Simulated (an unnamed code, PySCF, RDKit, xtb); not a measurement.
# Isomers of C16H11NS, a sample narrowed down, part 2 of 3

A sample of isomers of C16H11NS is drawn. Aim: find which of them has the lowest free energy at 298.15 K, then its properties. The sample is small against all isomers, and the most stable one of this formula need not be in it. One structure proposed beforehand is put among the starts (marked given), to see whether the search confirms or beats it.

xtb, the unnamed code and PySCF; isolated molecules. The steps go on from the part before.

## (7) The relaxed candidates

| label | spin | r2SCAN-D4/def2-SVP (kcal/mol) | r2SCAN-D4/def2-SVP, relaxed (kcal/mol) | time |
| --- | --- | --- | --- | --- |
| c165a | singlet | 0.0 | 0.0 | 42 s |
| c860a | singlet | 6.2 | 6.3 | 58 s |
| c649a | singlet | 6.4 | 6.4 | 2.6 min |
| c902a | singlet | 6.4 | 6.5 | 42 s |
| c302a | singlet | 24.2 | 23.9 | 35 s |

c165a: Some bond lengths: C1–C2 1.490 Å, C3–C4 1.439 Å, C4–C5 1.412 Å, C5–C6 1.385 Å, C6–C7 1.407 Å, C7–C8 1.387 Å, C4–C9 1.429 Å, C8–C9 1.415 Å, C9–C10 1.462 Å, C10–C11 1.414 Å, C11–C12 1.387 Å, C12–C13 1.407 Å, C13–C14 1.385 Å, C10–C15 1.433 Å, C14–C15 1.414 Å, C3–C16 1.394 Å. Some angles: C1–C2–N17 125.0°, C1–C2–S18 120.6°, N17–C2–S18 114.5°, C3–C4–C5 120.7°, C3–C4–C9 118.8°, C5–C4–C9 120.5°, C4–C3–C16 120.3°, C4–C3–N17 123.9°, C16–C3–N17 115.7°, C4–C5–C6 120.5°.

c860a: Some bond lengths: C1–C2 1.502 Å, C2–C3 1.426 Å, C3–C4 1.378 Å, C4–C5 1.420 Å, C7–C8 1.398 Å, C8–C9 1.396 Å, C9–C10 1.405 Å, C10–C11 1.394 Å, C7–C12 1.419 Å, C11–C12 1.404 Å, C6–C13 1.439 Å, C12–C13 1.449 Å, C13–C14 1.385 Å, C5–C15 1.441 Å, C14–C15 1.415 Å, C2–C16 1.384 Å. Some angles: C1–C2–C3 119.6°, C1–C2–C16 121.9°, C3–C2–C16 118.5°, C2–C3–C4 121.7°, C3–C4–C5 120.6°, C4–C5–C15 118.4°, C4–C5–N17 119.0°, C15–C5–N17 122.6°, C7–C8–C9 118.6°, C8–C7–C12 121.2°.

c649a: Some bond lengths: C1–C2 1.504 Å, C2–C3 1.414 Å, C3–C4 1.390 Å, C4–C5 1.407 Å, C5–C6 1.417 Å, C2–C7 1.399 Å, C6–C7 1.399 Å, C8–C9 1.419 Å, C9–C10 1.417 Å, C10–C11 1.383 Å, C11–C12 1.415 Å, C12–C13 1.382 Å, C9–C14 1.439 Å, C13–C14 1.418 Å, C5–C16 1.446 Å, C8–C16 1.402 Å. Some angles: C1–C2–C3 120.0°, C1–C2–C7 121.0°, C3–C2–C7 119.0°, C2–C3–C4 121.8°, C3–C4–C5 119.8°, C4–C5–C6 118.3°, C4–C5–C16 130.1°, C6–C5–C16 111.6°, C5–C6–C7 122.0°, C5–C6–S18 112.1°.

c902a: Some bond lengths: C1–C2 1.502 Å, C2–C3 1.385 Å, C3–C4 1.417 Å, C4–C5 1.378 Å, C5–C6 1.420 Å, C8–C9 1.398 Å, C9–C10 1.396 Å, C10–C11 1.405 Å, C11–C12 1.393 Å, C8–C13 1.419 Å, C12–C13 1.404 Å, C7–C14 1.437 Å, C13–C14 1.448 Å, C14–C15 1.385 Å, C2–C16 1.434 Å, C6–C16 1.444 Å. Some angles: C1–C2–C3 121.0°, C1–C2–C16 120.4°, C3–C2–C16 118.6°, C2–C3–C4 121.7°, C3–C4–C5 120.7°, C4–C5–C6 120.0°, C5–C6–C16 119.3°, C5–C6–N17 118.1°, C16–C6–N17 122.5°, C8–C9–C10 118.6°.

## (8) Are they minima? Harmonic frequencies

The lowest few in one piece go on as finalists. In this search the thermal terms come from GFN2-xTB at its own nearest minimum. The first, c302a:

start.xyz

```xyz
29
c302a
C     -4.933279     0.765086     0.000000
C     -3.956720     1.776952     0.000000
C     -2.602443     1.453340     0.000000
C     -2.206735     0.105050     0.000000
C     -3.206674    -0.901692     0.000000
C     -4.568786    -0.580854     0.000000
C     -0.899322    -1.876444     0.000000
C      0.289657    -2.610494     0.000000
C      1.505164    -1.933545     0.000000
C      1.557489    -0.520874     0.000000
C      2.992645     1.517697     0.000000
C      4.345794     1.777643     0.000000
C      5.018592     0.521331     0.000000
C      4.052152    -0.460719     0.000000
C      0.361804     0.206755     0.000000
C     -0.871055    -0.460773     0.000000
N      2.805758     0.145081     0.000000
S     -2.530108    -2.520696     0.000000
H     -5.993357     1.034152     0.000000
H     -4.264474     2.826086     0.000000
H     -1.847079     2.244789     0.000000
H     -5.328745    -1.366760     0.000000
H      0.275947    -3.703390     0.000000
H      2.424242    -2.519104     0.000000
H      2.154237     2.206976     0.000000
H      4.799750     2.767679     0.000000
H      6.094191     0.350247     0.000000
H      4.161791    -1.540456     0.000000
H      0.369552     1.296909     0.000000
```

Run with:

```
$ xtb start.xyz --gfn 2 --ohess tight
```

Log (excerpt; [...] marks lines left out):

```text
[...]
         ::                     SUMMARY                     ::
         :::::::::::::::::::::::::::::::::::::::::::::::::::::
         :: total energy             -46.053341391490 Eh    ::
         :: gradient norm              0.000095896529 Eh/a0 ::
         :: HOMO-LUMO gap              2.881721621272 eV    ::
         ::.................................................::
         :: SCC energy               -46.876819350799 Eh    ::
         :: -> isotropic ES            0.003450659888 Eh    ::
         :: -> anisotropic ES          0.005501453819 Eh    ::
         :: -> anisotropic XC          0.024911716618 Eh    ::
         :: -> dispersion             -0.035049734025 Eh    ::
         :: repulsion energy           0.823477959309 Eh    ::
         :: add. restraining           0.000000000000 Eh    ::
         :: total charge              -0.000000000000 e     ::
         :::::::::::::::::::::::::::::::::::::::::::::::::::::
[...]
          | TOTAL ENERGY              -46.053341391493 Eh   |
          | TOTAL ENTHALPY            -45.821963873292 Eh   |
          | TOTAL FREE ENERGY         -45.875094838512 Eh   |
          | GRADIENT NORM               0.000095838626 Eh/α |
[...]
```

## (9) Thermal terms of the finalists

As xtb prints them, at 298.15 K, with its own treatment of low modes:

```
label                           SMILES     spin  lowest mode (cm⁻¹)  zero-point (kcal/mol)  G − E (kcal/mol)
c165a       Cc1nc2c3ccccc3c3ccccc3c2s1  singlet                  62                  136.3             110.6
c860a       Cc1ccc2nc3sc4ccccc4c3cc2c1  singlet                  53                  136.0             110.5
c649a     Cc1ccc2c(c1)sc1c3ccccc3ncc21  singlet                  39                  136.1             110.6
c902a       Cc1cccc2nc3sc4ccccc4c3cc12  singlet                  52                  136.3             111.1
c302a  c1ccc2c(c1)sc1ccc(-n3cccc3)cc12  singlet                 70i                  136.5             111.9
```

c302a keeps an imaginary mode, so the thermal terms were not taken at a true minimum.

## (10) Last filter: a higher level

Single points at PBE0-D4/def2-TZVP on the refined geometries decide the order.

c165a, PBE0-D4/def2-TZVP:

input.yaml

```yaml
crystal:
  periodic: [false, false, false]
  atoms:
    - {symbol: C, position_ang: [-4.515857, -0.047472, -0.385496]}
    - {symbol: C, position_ang: [-3.034242, -0.190393, -0.316426]}
    - {symbol: C, position_ang: [-0.903861, 0.334823, -0.044247]}
    - {symbol: C, position_ang: [0.227494, 1.179909, 0.234288]}
    - {symbol: C, position_ang: [0.048653, 2.545328, 0.545203]}
    - {symbol: C, position_ang: [1.141268, 3.353778, 0.812153]}
    - {symbol: C, position_ang: [2.438163, 2.808940, 0.772948]}
    - {symbol: C, position_ang: [2.628201, 1.468787, 0.468964]}
    - {symbol: C, position_ang: [1.537425, 0.611745, 0.190360]}
    - {symbol: C, position_ang: [1.712898, -0.803638, -0.132615]}
    - {symbol: C, position_ang: [2.986219, -1.416585, -0.189242]}
    - {symbol: C, position_ang: [3.137897, -2.760628, -0.497129]}
    - {symbol: C, position_ang: [2.010716, -3.558855, -0.764336]}
    - {symbol: C, position_ang: [0.746999, -2.994997, -0.718610]}
    - {symbol: C, position_ang: [0.572893, -1.626936, -0.406781]}
    - {symbol: C, position_ang: [-0.717924, -1.012510, -0.350694]}
    - {symbol: "N", position_ang: [-2.206570, 0.768917, -0.031459]}
    - {symbol: S, position_ang: [-2.265347, -1.752934, -0.632443]}
    - {symbol: H, position_ang: [-5.018943, -0.711202, 0.335816]}
    - {symbol: H, position_ang: [-4.775742, 0.993651, -0.153813]}
    - {symbol: H, position_ang: [-4.898493, -0.297294, -1.388078]}
    - {symbol: H, position_ang: [-0.971509, 2.935774, 0.567055]}
    - {symbol: H, position_ang: [0.997391, 4.411054, 1.052665]}
    - {symbol: H, position_ang: [3.304318, 3.442975, 0.983075]}
    - {symbol: H, position_ang: [3.647248, 1.078289, 0.446768]}
    - {symbol: H, position_ang: [3.880184, -0.824006, 0.013103]}
    - {symbol: H, position_ang: [4.139313, -3.198780, -0.531045]}
    - {symbol: H, position_ang: [2.130592, -4.618364, -1.006917]}
    - {symbol: H, position_ang: [-0.137299, -3.606134, -0.924546]}
basis:
  gaussian:
    orbitals: def2-TZVP
hamiltonian:
  xc: pbe0
  dispersion: d4
```

Run with:

```
$ dft run input.yaml --threads 8 --pin off --max-ram 20880MiB --events-out events.jsonl --progress --plain --runs-dir runs
```

Log (excerpt; [...] marks lines left out):

```text
Warning: RAYON_NUM_THREADS=8 ignored (pool sized by the plan → 8); use --threads N
Functional definition: PBE0
  name "PBE0"
[...]
3790 factors; their error is unknown
[...]
mean field -29079.01827805 eV, -1068.6342112520 hartree, gradient 2.4e-5 eV, S^2 0.000000; 0 other end points of the search recorded, 0 dependent functions left out
reference -29079.01832742 eV, -1068.6342130660 hartree; 65, 65 occupied and 565, 565 virtual orbitals, 3790 factors
Total energy: -29080.09267958 eV, -1068.6736947798 hartree
```

Run time: 30 s. Hardware: 8 threads of Intel Xeon Platinum 8259CL at 2.50GHz (Skylake/Cascade Lake), shared host; peak memory 4.4 GiB.

## (11) c302a at PBE0-D4/def2-TZVP

input.yaml

```yaml
crystal:
  periodic: [false, false, false]
  atoms:
    - {symbol: C, position_ang: [-4.933279, 0.765086, 0.000000]}
    - {symbol: C, position_ang: [-3.956720, 1.776952, 0.000000]}
    - {symbol: C, position_ang: [-2.602443, 1.453340, 0.000000]}
    - {symbol: C, position_ang: [-2.206735, 0.105050, -0.000000]}
    - {symbol: C, position_ang: [-3.206674, -0.901692, -0.000000]}
    - {symbol: C, position_ang: [-4.568786, -0.580854, -0.000000]}
    - {symbol: C, position_ang: [-0.899322, -1.876444, 0.000000]}
    - {symbol: C, position_ang: [0.289657, -2.610494, 0.000000]}
    - {symbol: C, position_ang: [1.505164, -1.933545, -0.000000]}
    - {symbol: C, position_ang: [1.557489, -0.520874, -0.000000]}
    - {symbol: C, position_ang: [2.992645, 1.517697, -0.000000]}
    - {symbol: C, position_ang: [4.345794, 1.777643, -0.000000]}
    - {symbol: C, position_ang: [5.018592, 0.521331, 0.000000]}
    - {symbol: C, position_ang: [4.052152, -0.460719, 0.000000]}
    - {symbol: C, position_ang: [0.361804, 0.206755, -0.000000]}
    - {symbol: C, position_ang: [-0.871055, -0.460773, -0.000000]}
    - {symbol: N, position_ang: [2.805758, 0.145081, -0.000000]}
    - {symbol: S, position_ang: [-2.530108, -2.520696, 0.000000]}
    - {symbol: H, position_ang: [-5.993357, 1.034152, -0.000000]}
    - {symbol: H, position_ang: [-4.264474, 2.826086, 0.000000]}
    - {symbol: H, position_ang: [-1.847079, 2.244789, 0.000000]}
    - {symbol: H, position_ang: [-5.328745, -1.366760, -0.000000]}
    - {symbol: H, position_ang: [0.275947, -3.703390, 0.000000]}
    - {symbol: H, position_ang: [2.424242, -2.519104, -0.000000]}
    - {symbol: H, position_ang: [2.154237, 2.206976, -0.000000]}
    - {symbol: H, position_ang: [4.799750, 2.767679, -0.000000]}
    - {symbol: H, position_ang: [6.094191, 0.350247, 0.000000]}
    - {symbol: H, position_ang: [4.161791, -1.540456, 0.000000]}
    - {symbol: H, position_ang: [0.369552, 1.296909, -0.000000]}
basis:
  gaussian:
    orbitals: def2-TZVP
hamiltonian:
  xc: pbe0
  dispersion: d4
```

Run with:

```
$ dft run input.yaml --threads 8 --pin off --max-ram 20880MiB --events-out events.jsonl --progress --plain --runs-dir runs
```

Log (excerpt; [...] marks lines left out):

```text
Warning: RAYON_NUM_THREADS=8 ignored (pool sized by the plan → 8); use --threads N
Functional definition: PBE0
  name "PBE0"
[...]
3790 factors; their error is unknown
[...]
mean field -29078.07622534 eV, -1068.5995914533 hartree, gradient 7.4e-5 eV, S^2 0.000000; 0 other end points of the search recorded, 0 dependent functions left out
reference -29078.07627475 eV, -1068.5995932691 hartree; 65, 65 occupied and 565, 565 virtual orbitals, 3790 factors
Total energy: -29079.10927324 eV, -1068.6375552635 hartree
```

It took 28 s on 8 threads of Intel Xeon Platinum 8259CL at 2.50GHz (Skylake/Cascade Lake), shared host; peak memory 4.2 GiB.

## (12) Free energies and the winner

Energies in kcal/mol from c165a; G adds the thermal terms to the PBE0-D4/def2-TZVP energy. The columns left of the relaxed level are at the tight-binding geometries.

```csv
label,SMILES,spin,GFN2-xTB,HF/STO-3G,r2SCAN-D4/def2-SVP,"r2SCAN-D4/def2-SVP, relaxed",PBE0-D4/def2-TZVP,G,share at equilibrium
c165a,Cc1nc2c3ccccc3c3ccccc3c2s1,singlet,0.0,0.0,0.0,0.0,0.0,0.0,100.0 %
c649a,Cc1ccc2c(c1)sc1c3ccccc3ncc21,singlet,3.9,0.7,6.4,6.4,5.2,5.2,< 0.1 %
c860a,Cc1ccc2nc3sc4ccccc4c3cc2c1,singlet,5.2,0.4,6.2,6.3,5.5,5.4,< 0.1 %
c902a,Cc1cccc2nc3sc4ccccc4c3cc12,singlet,6.0,1.5,6.4,6.5,5.8,6.3,< 0.1 %
c302a,c1ccc2c(c1)sc1ccc(-n3cccc3)cc12,singlet,11.8,24.4,24.2,23.9,22.7,23.9,< 0.1 %
```

Lowest found: c165a, `Cc1nc2c3ccccc3c3ccccc3c2s1`, a singlet. Some bond lengths: C1–C2 1.490 Å, C3–C4 1.439 Å, C4–C5 1.412 Å, C5–C6 1.385 Å, C6–C7 1.407 Å, C7–C8 1.387 Å, C4–C9 1.429 Å, C8–C9 1.415 Å, C9–C10 1.462 Å, C10–C11 1.414 Å, C11–C12 1.387 Å, C12–C13 1.407 Å, C13–C14 1.385 Å, C10–C15 1.433 Å, C14–C15 1.414 Å, C3–C16 1.394 Å. Some angles: C1–C2–N17 125.0°, C1–C2–S18 120.6°, N17–C2–S18 114.5°, C3–C4–C5 120.7°, C3–C4–C9 118.8°, C5–C4–C9 120.5°, C4–C3–C16 120.3°, C4–C3–N17 123.9°, C16–C3–N17 115.7°, C4–C5–C6 120.5°.

```xyz
29

C    -4.5159   -0.0475   -0.3855
C    -3.0342   -0.1904   -0.3164
C    -0.9039    0.3348   -0.0442
C     0.2275    1.1799    0.2343
C     0.0487    2.5453    0.5452
C     1.1413    3.3538    0.8122
C     2.4382    2.8089    0.7729
C     2.6282    1.4688    0.4690
C     1.5374    0.6117    0.1904
C     1.7129   -0.8036   -0.1326
C     2.9862   -1.4166   -0.1892
C     3.1379   -2.7606   -0.4971
C     2.0107   -3.5589   -0.7643
C     0.7470   -2.9950   -0.7186
C     0.5729   -1.6269   -0.4068
C    -0.7179   -1.0125   -0.3507
N    -2.2066    0.7689   -0.0315
S    -2.2653   -1.7529   -0.6324
H    -5.0189   -0.7112    0.3358
H    -4.7757    0.9937   -0.1538
H    -4.8985   -0.2973   -1.3881
H    -0.9715    2.9358    0.5671
H     0.9974    4.4111    1.0527
H     3.3043    3.4430    0.9831
H     3.6472    1.0783    0.4468
H     3.8802   -0.8240    0.0131
H     4.1393   -3.1988   -0.5310
H     2.1306   -4.6184   -1.0069
H    -0.1373   -3.6061   -0.9245
```

## (13) Density, orbitals and dipole (PBE0/def2-SVP)

input.yaml

```yaml
crystal:
  periodic: [false, false, false]
  atoms:
    - {symbol: C, position_ang: [-4.515857, -0.047472, -0.385496]}
    - {symbol: C, position_ang: [-3.034242, -0.190393, -0.316426]}
    - {symbol: C, position_ang: [-0.903861, 0.334823, -0.044247]}
    - {symbol: C, position_ang: [0.227494, 1.179909, 0.234288]}
    - {symbol: C, position_ang: [0.048653, 2.545328, 0.545203]}
    - {symbol: C, position_ang: [1.141268, 3.353778, 0.812153]}
    - {symbol: C, position_ang: [2.438163, 2.808940, 0.772948]}
    - {symbol: C, position_ang: [2.628201, 1.468787, 0.468964]}
    - {symbol: C, position_ang: [1.537425, 0.611745, 0.190360]}
    - {symbol: C, position_ang: [1.712898, -0.803638, -0.132615]}
    - {symbol: C, position_ang: [2.986219, -1.416585, -0.189242]}
    - {symbol: C, position_ang: [3.137897, -2.760628, -0.497129]}
    - {symbol: C, position_ang: [2.010716, -3.558855, -0.764336]}
    - {symbol: C, position_ang: [0.746999, -2.994997, -0.718610]}
    - {symbol: C, position_ang: [0.572893, -1.626936, -0.406781]}
    - {symbol: C, position_ang: [-0.717924, -1.012510, -0.350694]}
    - {symbol: "N", position_ang: [-2.206570, 0.768917, -0.031459]}
    - {symbol: S, position_ang: [-2.265347, -1.752934, -0.632443]}
    - {symbol: H, position_ang: [-5.018943, -0.711202, 0.335816]}
    - {symbol: H, position_ang: [-4.775742, 0.993651, -0.153813]}
    - {symbol: H, position_ang: [-4.898493, -0.297294, -1.388078]}
    - {symbol: H, position_ang: [-0.971509, 2.935774, 0.567055]}
    - {symbol: H, position_ang: [0.997391, 4.411054, 1.052665]}
    - {symbol: H, position_ang: [3.304318, 3.442975, 0.983075]}
    - {symbol: H, position_ang: [3.647248, 1.078289, 0.446768]}
    - {symbol: H, position_ang: [3.880184, -0.824006, 0.013103]}
    - {symbol: H, position_ang: [4.139313, -3.198780, -0.531045]}
    - {symbol: H, position_ang: [2.130592, -4.618364, -1.006917]}
    - {symbol: H, position_ang: [-0.137299, -3.606134, -0.924546]}
basis:
  gaussian:
    orbitals: def2-SVP
total_charge: 0
hamiltonian:
  xc: pbe0
output: {forces: true, orbitals: {seedname: orbitals}}
```

Run with:

```
$ dft run input.yaml --threads 8 --pin off --max-ram 20880MiB --events-out events.jsonl --progress --plain --runs-dir runs
```

Log (excerpt; [...] marks lines left out):

```text
Warning: RAYON_NUM_THREADS=8 ignored (pool sized by the plan → 8); use --threads N
Functional definition: PBE0
  name "PBE0"
[...]
3202 factors; integrals over basis functions are off by at most 1.5e-3 eV
[...]
mean field -29056.32129516 eV, -1067.8001125151 hartree, gradient 2.3e-5 eV, S^2 0.000000; 0 other end points of the search recorded, 0 dependent functions left out
[...]
Atom 24 at     3.647248     1.078289     0.446768 Å, force    -0.033309     0.012799     0.001557 eV/Å
Atom 25 at     3.880184    -0.824006     0.013103 Å, force    -0.028440    -0.020426    -0.006331 eV/Å
Atom 26 at     4.139313    -3.198780    -0.531045 Å, force    -0.038378     0.017407     0.000635 eV/Å
Atom 27 at     2.130592    -4.618364    -1.006917 Å, force    -0.004564     0.039998     0.009394 eV/Å
Atom 28 at    -0.137299    -3.606134    -0.924546 Å, force     0.041831     0.014197     0.005822 eV/Å
Dipole moment:    -0.069844    -0.187124    -0.049237 e Å
```

It took 12 s on 8 threads of Intel Xeon Platinum 8259CL at 2.50GHz (Skylake/Cascade Lake), shared host; peak memory 1.6 GiB.

## (14) Electronic excitations (TD-PBE0/def2-SVPD)

An in-house driver calls PySCF's response routines at TD-PBE0/def2-SVPD; it has no typed input.

Log:

```text
coarse grid: 26888 points
cycle   1  E = -1067.6247614822  dE =  3.399e+00  |g| = 4.950e-01  |ddm| = 3.653e+01
cycle   2  E = -1067.5683044032  dE =  5.646e-02  |g| = 7.077e-01  |ddm| = 1.056e+01
cycle   3  E = -1067.6894967067  dE = -1.212e-01  |g| = 1.562e-01  |ddm| = 4.061e+00
cycle   4  E = -1067.6944870340  dE = -4.990e-03  |g| = 6.502e-02  |ddm| = 9.256e-01
cycle   5  E = -1067.6953607899  dE = -8.738e-04  |g| = 2.800e-02  |ddm| = 5.224e-01
cycle   6  E = -1067.6955898300  dE = -2.290e-04  |g| = 5.945e-03  |ddm| = 2.301e-01
cycle   7  E = -1067.6955994495  dE = -9.619e-06  |g| = 1.549e-03  |ddm| = 3.989e-02
final grid: 261160 points
cycle   8  E = -1067.8293870092  dE = -5.905e-05  |g| = 1.165e-02  |ddm| = 7.297e-01
cycle   9  E = -1067.8293387999  dE =  4.821e-05  |g| = 1.718e-02  |ddm| = 2.395e-01
cycle  10  E = -1067.8294218497  dE = -8.305e-05  |g| = 4.030e-03  |ddm| = 1.214e-01
cycle  11  E = -1067.8294262561  dE = -4.406e-06  |g| = 5.312e-04  |ddm| = 2.182e-02
cycle  12  E = -1067.8294263211  dE = -6.506e-08  |g| = 1.861e-04  |ddm| = 4.415e-03
cycle  13  E = -1067.8294263291  dE = -7.959e-09  |g| = 6.570e-05  |ddm| = 1.294e-03
cycle  14  E = -1067.8294263301  dE = -1.018e-09  |g| = 2.420e-05  |ddm| = 4.829e-04
cycle  15  E = -1067.8294263303  dE = -1.496e-10  |g| = 8.350e-06  |ddm| = 1.818e-04
converged SCF energy = -1067.8294263303

Static polarisability (au): isotropic 225.267, principal 106.704 281.576 287.522

Singlet excitations
state   eV       nm        f      main configurations
  1   3.8787    319.7   0.00479   H->L+1 0.60, H-1->L 0.30
  2   3.9618    312.9   0.10922   H->L 0.82, H-1->L+1 0.09
  3   4.4664    277.6   0.10316   H-1->L 0.52, H->L+1 0.28, H->L+2 0.14
  4   4.6540    266.4   0.17314   H-1->L+1 0.36, H->L+2 0.34, H-2->L 0.09
  5   4.9119    252.4   0.23516   H-2->L 0.33, H-1->L+1 0.22, H-1->L+2 0.13
  6   5.0237    246.8   0.27176   H-2->L+1 0.36, H-1->L+2 0.24, H-1->L+1 0.21
  7   5.1262    241.9   0.44574   H-2->L 0.50, H->L+2 0.32
  8   5.1451    241.0   0.00014   H-3->L 0.91

Triplet excitations (Tamm-Dancoff, eV): 2.8492 3.4605 3.5064
```

The roots found:

| excited state | energy (eV) | strength |
| --- | --- | --- |
| 1 | 3.879 | 0.0048 |
| 2 | 3.962 | 0.1092 |
| 3 | 4.466 | 0.1032 |
| 4 | 4.654 | 0.1731 |
| 5 | 4.912 | 0.2352 |
| 6 | 5.024 | 0.2718 |
| 7 | 5.126 | 0.4457 |
| 8 | 5.145 | 0.0001 |

(Continued in part 3 of 3.)
